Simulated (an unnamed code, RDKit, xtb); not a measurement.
**Isomers of CH11PSSi3, a sample narrowed down**

A sample of isomers of CH11PSSi3 is drawn. Aim: find which of them has the lowest free energy at 298.15 K, then its properties. The sample is small against all isomers, and the most stable one of this formula need not be in it.

The funnel: GFN2-xTB relaxations, single points with a density functional, relaxations at PBE-D3(BJ)/def2-SVP, harmonic vibrations (at GFN2-xTB), and a last energy at a higher level. All values are calculated.

**1. Drawing up candidates**

Isomers were taken from a list of plausible structures; this is a sample, not all of them. That gives 6 candidates.

| label | SMILES | spin |
| --- | --- | --- |
| c164 | CS[Si@@H]([SiH3])[SiH2]P | singlet |
| c239 | C[SiH2]S[Si@H]([SiH3])P | singlet |
| c325 | [SiH3]CS[Si@H]([SiH3])P | singlet |
| c379 | CS[SiH2][P@@H][SiH2][SiH3] | singlet |
| c497 | [SiH3]C[Si@H](P)S[SiH3] | singlet |
| c969 | CS[SiH2]P([SiH3])[SiH3] | singlet |

Candidates are built by distance geometry, with a force field where one applies, in up to four conformers (letters a to d).

**2. Cheap relaxation of all starts**

All 24 starts are relaxed the same way. One of them, c969a (taken from a list of plausible isomers, embedded by distance geometry and MMFF94), in full:

Input file start.xyz:

```xyz
17
c969a
C      0.356409    -1.252791    -1.362424
P      0.203479     0.913858     1.939017
S     -1.031060    -1.581558    -0.277116
Si    -1.425977     0.305654     0.566321
Si    -0.447169    -0.240131     3.653063
Si    -0.647091     2.797147     2.508359
H      0.075460    -0.526637    -2.097752
H      1.269847    -0.938628    -0.784347
H      0.654167    -2.165031    -1.865392
H     -2.736946     0.319463     1.300819
H     -1.529090     1.304903    -0.532104
H     -0.187230    -1.703155     3.437509
H      0.334003     0.214026     4.806590
H     -1.921413    -0.028434     3.879337
H     -0.581265     3.783043     1.373253
H     -2.103494     2.634177     2.911555
H      0.071751     3.343384     3.658906
```

Launch:

```sh
$ xtb start.xyz --gfn 2 --opt
```

The program printed, shortened:

```text
* xtb version 6.7.1
[...]
          :  # basis functions                  65          :
[...]
          :  # electrons                        38          :
[...]
          :  Hamiltonian                  GFN2-xTB          :
[...]
          :  net charge                          0          :
          :  unpaired electrons                  0          :
[...]
   *** convergence criteria satisfied after 15 iterations ***
[...]
   *** GEOMETRY OPTIMIZATION CONVERGED AFTER 35 ITERATIONS ***
[...]
   *** convergence criteria satisfied after 3 iterations ***
[...]
         ::                     SUMMARY                     ::
         :::::::::::::::::::::::::::::::::::::::::::::::::::::
         :: total energy             -18.741133087877 Eh    ::
         :: gradient norm              0.000503876328 Eh/a0 ::
         :: HOMO-LUMO gap              3.940879382889 eV    ::
         ::.................................................::
         :: SCC energy               -18.908754375109 Eh    ::
         :: -> isotropic ES            0.052184788928 Eh    ::
         :: -> anisotropic ES         -0.002078394344 Eh    ::
         :: -> anisotropic XC          0.007273637151 Eh    ::
         :: -> dispersion             -0.017475579939 Eh    ::
         :: repulsion energy           0.167621287232 Eh    ::
         :: add. restraining           0.000000000000 Eh    ::
         :: total charge              -0.000000000000 e     ::
         :::::::::::::::::::::::::::::::::::::::::::::::::::::
[...]
        19        2.0000           -0.3663768              -9.9696 (HOMO)
        20                         -0.2215522              -6.0287 (LUMO)
[...]
     #   Z          covCN         q      C6AA      α(0)
     1   6          3.745    -0.036    21.292     6.582
     2  15          2.791    -0.657   193.620    25.019
     3  16          1.848    -0.329   155.370    20.980
     4  14          3.659     0.509    97.233    18.901
     5  14          3.692     0.481    97.688    18.932
     6  14          3.699     0.473    97.838    18.944
     7   1          0.925     0.050     2.314     2.379
     8   1          0.925     0.055     2.264     2.353
     9   1          0.925     0.065     2.146     2.291
    10   1          0.920    -0.076     4.784     3.421
    11   1          0.919    -0.062     4.409     3.284
    12   1          0.919    -0.065     4.487     3.313
    13   1          0.919    -0.082     4.957     3.482
    14   1          0.918    -0.080     4.906     3.464
[...]
     #   Z sym  total        # sym  WBO       # sym  WBO       # sym  WBO
 ---------------------------------------------------------------------------
     1   6      3.973 --     3      1.004     7      0.987     9      0.983
                             8      0.973
     2  15      3.232 --     6      0.938     4      0.936     5      0.922
     3  16      2.136 --     1      1.004     4      0.988
     4  14      3.714 --     3      0.988     2      0.936    11      0.869
                            10      0.869
     5  14      3.625 --     2      0.922    12      0.886    13      0.884
                            14      0.882
     6  14      3.629 --     2      0.938    17      0.889    15      0.887
                            16      0.883
     7   1      0.997 --     1      0.987
     8   1      0.997 --     1      0.973
     9   1      0.996 --     1      0.983
[...]
molecular dipole:
                 x           y           z       tot (Debye)
 q only:       -0.261       0.433       0.698
   full:        0.089       0.782       0.701       2.680
molecular quadrupole (traceless):
[...]
          | TOTAL ENERGY              -18.741133087877 Eh   |
          | GRADIENT NORM               0.000503876328 Eh/α |
          | HOMO-LUMO GAP               3.940879382889 eV   |
           -------------------------------------------------
[...]
```

**3. What the search left**

24 of the 24 relaxations converged; 1 ended on a minimum already found. 23 distinct structures remain, the lowest 22 here:

| label | start | SMILES after | spin | energy (kcal/mol) |
| --- | --- | --- | --- | --- |
| c497b | drawn | [SiH3]C[Si@H](P)S[SiH3] | singlet | 0.0 |
| c497d | drawn | [SiH3]C[Si@H](P)S[SiH3] | singlet | 0.1 |
| c497c | drawn | [SiH3]C[Si@H](P)S[SiH3] | singlet | 0.3 |
| c497a | drawn | [SiH3]C[Si@H](P)S[SiH3] | singlet | 0.8 |
| c969a | drawn | CS[SiH2]P([SiH3])[SiH3] | singlet | 2.6 |
| c969d | drawn | CS[SiH2]P([SiH3])[SiH3] | singlet | 2.6 |
| c969b | drawn | CS[SiH2]P([SiH3])[SiH3] | singlet | 3.2 |
| c239c | drawn | C[SiH2]S[Si@H]([SiH3])P | singlet | 5.8 |
| c239d | drawn | C[SiH2]S[Si@H]([SiH3])P | singlet | 6.3 |
| c239a | drawn | C[SiH2]S[Si@H]([SiH3])P | singlet | 6.6 |
| c239b | drawn | C[SiH2]S[Si@H]([SiH3])P | singlet | 6.7 |
| c379b | drawn | CS[SiH2][P@@H][SiH2][SiH3] | singlet | 16.6 |
| c379d | drawn | CS[SiH2][P@@H][SiH2][SiH3] | singlet | 17.5 |
| c379a | drawn | CS[SiH2][P@@H][SiH2][SiH3] | singlet | 18.6 |
| c379c | drawn | CS[SiH2][P@@H][SiH2][SiH3] | singlet | 18.9 |
| c325a | drawn | [SiH3]CS[Si@H]([SiH3])P | singlet | 25.2 |
| c325b | drawn | [SiH3]CS[Si@H]([SiH3])P | singlet | 26.1 |
| c325d | drawn | [SiH3]CS[Si@H]([SiH3])P | singlet | 26.3 |
| c325c | drawn | [SiH3]CS[Si@H]([SiH3])P | singlet | 26.7 |
| c164c | drawn | CS[Si@@H]([SiH3])[SiH2]P | singlet | 30.4 |
| c164b | drawn | CS[Si@@H]([SiH3])[SiH2]P | singlet | 31.6 |
| c164d | drawn | CS[Si@@H]([SiH3])[SiH2]P | singlet | 32.1 |

**4. Single points on the low minima**

A choice of the minima (the low ones first, few conformers of a pattern, up to a cap) and the lowest that fell apart get a single point at r2SCAN-D4/def2-SVP on the tight-binding geometry, and one at HF/STO-3G for comparison. The lowest singlets are also tried as triplets at the same geometry (label ending in t). Within 30 kcal/mol but not screened, among others: c497c, c497a, c969b, c239a, c239b, c379a, c379c, c325d, c325c. The first, c497b:

Input file input.yaml:

```yaml
crystal:
  periodic: [false, false, false]
  atoms:
    - symbol: C
      position_ang: [-2.603817, -1.142916, 0.589614]
    - symbol: P
      position_ang: [0.342012, -1.110537, 2.520499]
    - symbol: S
      position_ang: [-0.387947, 1.028549, -0.317545]
    - symbol: Si
      position_ang: [-3.202076, -2.871977, 1.101864]
    - symbol: Si
      position_ang: [-0.717949, -0.925618, 0.547319]
    - symbol: Si
      position_ang: [1.687049, 1.420116, 0.062962]
    - symbol: H
      position_ang: [-4.663229, -2.907735, 1.039816]
    - symbol: H
      position_ang: [-2.629964, -3.875250, 0.204635]
    - symbol: H
      position_ang: [-2.768959, -3.150326, 2.474490]
    - symbol: H
      position_ang: [-2.993493, -0.904356, -0.399378]
    - symbol: H
      position_ang: [-3.031611, -0.401384, 1.266016]
    - symbol: H
      position_ang: [-0.073174, -1.894832, -0.346537]
    - symbol: H
      position_ang: [-0.575104, -0.354092, 3.227535]
    - symbol: H
      position_ang: [-0.285971, -2.293226, 2.852879]
    - symbol: H
      position_ang: [2.457971, 0.280688, -0.420567]
    - symbol: H
      position_ang: [1.859713, 1.608539, 1.497191]
    - symbol: H
      position_ang: [1.919828, 2.629189, -0.706120]
basis:
  gaussian:
    orbitals: def2-SVP
magnetization:
  spin_polarized: false
  initial_magnetization: 0
hamiltonian:
  xc: {name: r2SCAN}
  dispersion: d4
scf:
  lower_state_search: "off"
```

Launch:

```sh
$ dft run input.yaml --threads 4 --pin off --max-ram 7830MiB --events-out events.jsonl --progress --plain --runs-dir runs
```

The program printed, shortened:

```text
Warning: RAYON_NUM_THREADS=4 ignored (pool sized by the plan → 4); use --threads N
Functional definition: r2SCAN
  name "r2SCAN"
[...]
1796 factors; their error is unknown
[...]
mean field -44956.08767406 eV, -1652.1057496911 hartree, gradient 4.7e-6 eV, S^2 0.000000; 0 other end points of the search recorded, 0 dependent functions left out
reference -44956.08768773 eV, -1652.1057501932 hartree; 45, 45 occupied and 114, 114 virtual orbitals, 1796 factors
Total energy: -44956.23671312 eV, -1652.1112267754 hartree
Checks for a lower state left out: stability, starts, cluster_reference, orbital_swaps, neighbouring_geometries, increment
```

It took 3.3 s on 4 threads of Arm Neoverse V1, shared host; peak memory 0.23 GiB.

Relative energies in kcal/mol, each column from its lowest structure that stays in one piece:

| label | SMILES | spin | GFN2-xTB | HF/STO-3G | r2SCAN-D4/def2-SVP |
| --- | --- | --- | --- | --- | --- |
| c239c | C[SiH2]S[Si@H]([SiH3])P | singlet | 5.8 | 0.0 | 0.0 |
| c239d | C[SiH2]S[Si@H]([SiH3])P | singlet | 6.3 | 0.7 | 0.6 |
| c497d | [SiH3]C[Si@H](P)S[SiH3] | singlet | 0.1 | 4.7 | 1.1 |
| c497b | [SiH3]C[Si@H](P)S[SiH3] | singlet | 0.0 | 5.1 | 1.7 |
| c969a | CS[SiH2]P([SiH3])[SiH3] | singlet | 2.6 | 14.1 | 13.5 |
| c969d | CS[SiH2]P([SiH3])[SiH3] | singlet | 2.6 | 13.1 | 13.5 |
| c379d | CS[SiH2][P@@H][SiH2][SiH3] | singlet | 17.5 | 15.6 | 20.8 |
| c379b | CS[SiH2][P@@H][SiH2][SiH3] | singlet | 16.6 | 17.1 | 21.0 |
| c325a | [SiH3]CS[Si@H]([SiH3])P | singlet | 25.2 | 24.8 | 30.9 |
| c325b | [SiH3]CS[Si@H]([SiH3])P | singlet | 26.1 | 24.5 | 31.4 |
| c239ct | C[SiH2]S[Si@H]([SiH3])P | triplet | – | – | 111.2 |
| c497dt | [SiH3]C[Si@H](P)S[SiH3] | triplet | – | – | 125.8 |

Measured from c239c, GFN2-xTB misplaces c969a by 17 kcal/mol against r2SCAN-D4/def2-SVP, so minima dropped on its energies alone could hide the lowest isomer.

**5. Refinement at PBE-D3(BJ)/def2-SVP**

3 candidates are relaxed at PBE-D3(BJ)/def2-SVP (chosen among the lowest in one piece, one conformer a pattern). The first, c239c:

Input file input.yaml:

```yaml
basis:
  gaussian: {orbitals: def2-SVP}
crystal:
  periodic: [false, false, false]
  atoms:
    - {symbol: C, position_ang: [3.213552, -1.730980, -1.221677]}
    - {symbol: P, position_ang: [-0.985306, -1.254623, 3.901786]}
    - {symbol: S, position_ang: [1.335077, -1.045351, 1.312742]}
    - {symbol: Si, position_ang: [1.396162, -1.451556, -0.795957]}
    - {symbol: Si, position_ang: [-0.779056, -0.778600, 1.720146]}
    - {symbol: Si, position_ang: [-1.520790, 1.313997, 0.992799]}
    - {symbol: H, position_ang: [3.336605, -1.910465, -2.285379]}
    - {symbol: H, position_ang: [3.614524, -2.587609, -0.686827]}
    - {symbol: H, position_ang: [3.814835, -0.866894, -0.953173]}
    - {symbol: H, position_ang: [0.568919, -2.627670, -1.049343]}
    - {symbol: H, position_ang: [0.827539, -0.286999, -1.473289]}
    - {symbol: H, position_ang: [-1.434465, -1.908821, 1.042414]}
    - {symbol: H, position_ang: [-0.786644, 2.418023, 1.617291]}
    - {symbol: H, position_ang: [-2.935370, 1.477277, 1.339700]}
    - {symbol: H, position_ang: [-1.401641, 1.471541, -0.459097]}
    - {symbol: H, position_ang: [-0.265337, -0.157633, 4.339305]}
    - {symbol: H, position_ang: [-2.194771, -0.590312, 4.023153]}
hamiltonian: {xc: {name: PBE}, dispersion: d3bj}
scf: {lower_state_search: off}
relax: {f_tol: 0.006}
```

Launch:

```sh
$ dft run input.yaml --threads 4 --pin off --max-ram 7830MiB --events-out events.jsonl --progress --plain --runs-dir runs
```

The program printed, shortened:

```text
Warning: RAYON_NUM_THREADS=4 ignored (pool sized by the plan → 4); use --threads N
[...]
Functional definition: PBE
  name "PBE"
[...]
1796 factors; their error is unknown
[...]
mean field -44936.93826056 eV, -1651.4020217247 hartree, gradient 2.4e-6 eV, S^2 0.000000; 0 other end points of the search recorded, 0 dependent functions left out
[...]
reference -44936.93830994 eV, -1651.4020235396 hartree; 45, 45 occupied and 114, 114 virtual orbitals, 1796 factors
relax step   1: F+E_penalty+E_count = -44937.48274469 eV  Δ(F+E_penalty+E_count) = +0.000e0 eV  max|allowed force component| = 1.616e0 eV/Å  Δτ_max = 0.0000 Å  (20 SCF iters, accepted)
[...]
relax step   7: F+E_penalty+E_count = -44937.75970064 eV  Δ(F+E_penalty+E_count) = -7.119e-4 eV  max|allowed force component| = 5.673e-2 eV/Å  Δτ_max = 0.0380 Å  (19 SCF iters, accepted)
[...]
Atom 8 at     3.516595    -0.544554    -1.248525 Å, force     0.001254     0.001340    -0.000158 eV/Å
Atom 9 at     0.817492    -3.066560    -0.763143 Å, force     0.000899     0.000858     0.000318 eV/Å
Atom 10 at     0.447722    -0.748687    -1.415342 Å, force     0.000745    -0.000309     0.001930 eV/Å
Atom 11 at    -1.456635    -1.862938     0.879885 Å, force     0.000488     0.000158    -0.000006 eV/Å
Atom 12 at    -0.591538     2.317811     1.950721 Å, force    -0.000323    -0.000397    -0.000304 eV/Å
Atom 13 at    -2.798626     1.588127     1.184407 Å, force    -0.000539     0.000025     0.000025 eV/Å
Atom 14 at    -0.913226     1.634822    -0.380988 Å, force    -0.000249    -0.000159     0.000945 eV/Å
Atom 15 at    -0.471585    -0.045138     4.311898 Å, force    -0.000726    -0.000920    -0.000320 eV/Å
Atom 16 at    -2.423543    -0.614910     3.856521 Å, force     0.001253    -0.000708    -0.000001 eV/Å
Dipole moment:     0.008999     0.070891    -0.259330 e Å
Checks for a lower state left out: stability, starts, cluster_reference, orbital_swaps, neighbouring_geometries, increment
```

Run time: 53 s. Hardware: 4 threads of Arm Neoverse V1, shared host; peak memory 0.23 GiB.

Energy change by step (eV): 0.0000, -0.2195, -0.2676, -0.2708, -0.2743, -0.2762, -0.2770, -0.2774, -0.2778, -0.2782, -0.2786, -0.2789, -0.2795, -0.2800, -0.2804, -0.2814, -0.2815, -0.2821, -0.2827, -0.2829, -0.2830, -0.2831, -0.2832, -0.2832, -0.2832, -0.2832, -0.2832.

After the run. Bond lengths: C1–Si4 1.881 Å, S3–Si4 2.174 Å, P2–Si5 2.283 Å, S3–Si5 2.176 Å, Si5–Si6 2.350 Å, C1–H7 1.109 Å, C1–H8 1.108 Å, C1–H9 1.108 Å, Si4–H10 1.505 Å, Si4–H11 1.507 Å, Si5–H12 1.510 Å, Si6–H13 1.506 Å, Si6–H14 1.508 Å, Si6–H15 1.506 Å, P2–H16 1.443 Å, P2–H17 1.445 Å. Some angles: C1–Si4–S3 107.6°, Si4–S3–Si5 97.1°, P2–Si5–S3 105.6°, P2–Si5–Si6 113.7°, S3–Si5–Si6 108.3°, C1–Si4–H10 111.1°, C1–Si4–H11 111.3°, S3–Si4–H10 109.8°, S3–Si4–H11 109.2°, Si4–C1–H7 110.1°.

**6. Ranking at PBE-D3(BJ)/def2-SVP**

| label | spin | r2SCAN-D4/def2-SVP (kcal/mol) | PBE-D3(BJ)/def2-SVP, relaxed (kcal/mol) | time |
| --- | --- | --- | --- | --- |
| c239c | singlet | 0.0 | 0.0 | 53 s |
| c497d | singlet | 1.1 | 2.5 | 61 s |
| c969a | singlet | 13.5 | 12.6 | 37 s |

c239c: Bond lengths: C1–Si4 1.881 Å, S3–Si4 2.174 Å, P2–Si5 2.283 Å, S3–Si5 2.176 Å, Si5–Si6 2.350 Å, C1–H7 1.109 Å, C1–H8 1.108 Å, C1–H9 1.108 Å, Si4–H10 1.505 Å, Si4–H11 1.507 Å, Si5–H12 1.510 Å, Si6–H13 1.506 Å, Si6–H14 1.508 Å, Si6–H15 1.506 Å, P2–H16 1.443 Å, P2–H17 1.445 Å. Some angles: C1–Si4–S3 107.6°, Si4–S3–Si5 97.1°, P2–Si5–S3 105.6°, P2–Si5–Si6 113.7°, S3–Si5–Si6 108.3°, C1–Si4–H10 111.1°, C1–Si4–H11 111.3°, S3–Si4–H10 109.8°, S3–Si4–H11 109.2°, Si4–C1–H7 110.1°.

c497d: Bond lengths: C1–Si4 1.899 Å, C1–Si5 1.890 Å, P2–Si5 2.274 Å, S3–Si5 2.179 Å, S3–Si6 2.164 Å, Si4–H7 1.502 Å, Si4–H8 1.506 Å, Si4–H9 1.505 Å, C1–H10 1.111 Å, C1–H11 1.112 Å, Si5–H12 1.507 Å, P2–H13 1.440 Å, P2–H14 1.441 Å, Si6–H15 1.505 Å, Si6–H16 1.501 Å, Si6–H17 1.505 Å. Some angles: Si4–C1–Si5 114.8°, C1–Si5–P2 109.4°, C1–Si5–S3 110.9°, P2–Si5–S3 108.9°, Si5–S3–Si6 99.2°, C1–Si4–H7 110.7°, C1–Si4–H8 109.7°, C1–Si4–H9 110.4°, Si4–C1–H10 108.5°, Si4–C1–H11 109.4°.

c969a: Bond lengths: C1–S3 1.839 Å, P2–Si4 2.278 Å, S3–Si4 2.156 Å, P2–Si5 2.281 Å, P2–Si6 2.273 Å, C1–H7 1.107 Å, C1–H8 1.108 Å, C1–H9 1.106 Å, Si4–H10 1.505 Å, Si4–H11 1.507 Å, Si5–H12 1.502 Å, Si5–H13 1.507 Å, Si5–H14 1.505 Å, Si6–H15 1.505 Å, Si6–H16 1.507 Å, Si6–H17 1.504 Å. Some angles: C1–S3–Si4 99.8°, P2–Si4–S3 108.6°, Si4–P2–Si5 94.4°, Si4–P2–Si6 95.5°, Si5–P2–Si6 96.1°, S3–C1–H7 111.2°, S3–C1–H8 111.3°, S3–C1–H9 106.4°, P2–Si4–H10 113.6°, P2–Si4–H11 108.1°.

**7. Vibrations and thermal terms**

The lowest few in one piece go on as finalists. In this search the thermal terms come from GFN2-xTB at its own nearest minimum. The first, c239c:

Input file start.xyz:

```xyz
17
c239c
C      3.125236    -1.578817    -1.315496
P     -1.131622    -1.260042     3.899858
S      1.417213    -1.060032     1.433175
Si     1.366461    -1.669086    -0.653254
Si    -0.729306    -0.821850     1.695975
Si    -1.315199     1.358315     1.043630
H      3.149432    -1.897255    -2.377724
H      3.794962    -2.245882    -0.737004
H      3.516595    -0.544554    -1.248525
H      0.817492    -3.066560    -0.763143
H      0.447722    -0.748687    -1.415342
H     -1.456635    -1.862938     0.879885
H     -0.591538     2.317811     1.950721
H     -2.798626     1.588127     1.184407
H     -0.913226     1.634822    -0.380988
H     -0.471585    -0.045138     4.311898
H     -2.423543    -0.614910     3.856521
```

Launch:

```sh
$ xtb start.xyz --gfn 2 --ohess tight
```

The program printed, shortened:

```text
* xtb version 6.7.1
[...]
          :  # basis functions                  65          :
[...]
          :  # electrons                        38          :
[...]
          :  Hamiltonian                  GFN2-xTB          :
[...]
          :  net charge                          0          :
          :  unpaired electrons                  0          :
[...]
   *** convergence criteria satisfied after 17 iterations ***
[...]
   *** GEOMETRY OPTIMIZATION CONVERGED AFTER 20 ITERATIONS ***
[...]
   *** convergence criteria satisfied after 3 iterations ***
[...]
         ::                     SUMMARY                     ::
         :::::::::::::::::::::::::::::::::::::::::::::::::::::
         :: total energy             -18.735960839822 Eh    ::
         :: gradient norm              0.000343320752 Eh/a0 ::
         :: HOMO-LUMO gap              3.585819294884 eV    ::
         ::.................................................::
         :: SCC energy               -18.904050969813 Eh    ::
         :: -> isotropic ES            0.048765305198 Eh    ::
         :: -> anisotropic ES         -0.000316505672 Eh    ::
         :: -> anisotropic XC          0.003647517563 Eh    ::
         :: -> dispersion             -0.015628067100 Eh    ::
         :: repulsion energy           0.168090129991 Eh    ::
         :: add. restraining           0.000000000000 Eh    ::
         :: total charge               0.000000000000 e     ::
         :::::::::::::::::::::::::::::::::::::::::::::::::::::
[...]
        19        2.0000           -0.3639906              -9.9047 (HOMO)
        20                         -0.2322143              -6.3189 (LUMO)
[...]
molecular dipole:
                 x           y           z       tot (Debye)
 q only:       -0.664       0.688      -1.206
   full:       -0.500       0.492      -1.182       3.493
molecular quadrupole (traceless):
[...]
          | TOTAL ENERGY              -18.735960839839 Eh   |
          | TOTAL ENTHALPY            -18.616136680801 Eh   |
          | TOTAL FREE ENERGY         -18.671852493612 Eh   |
          | GRADIENT NORM               0.000343313275 Eh/α |
[...]
```

**8. Zero-point energy and free-energy terms**

As xtb prints them, at 298.15 K, with its own treatment of low modes:

| label | SMILES | spin | lowest mode (cm⁻¹) | zero-point (kcal/mol) | G − E (kcal/mol) |
| --- | --- | --- | --- | --- | --- |
| c239c | C[SiH2]S[Si@H]([SiH3])P | singlet | 24 | 66.0 | 40.2 |
| c497d | [SiH3]C[Si@H](P)S[SiH3] | singlet | 38 | 64.9 | 39.8 |
| c969a | CS[SiH2]P([SiH3])[SiH3] | singlet | 36 | 66.0 | 40.7 |

(Part 1 of 2 ends here.)
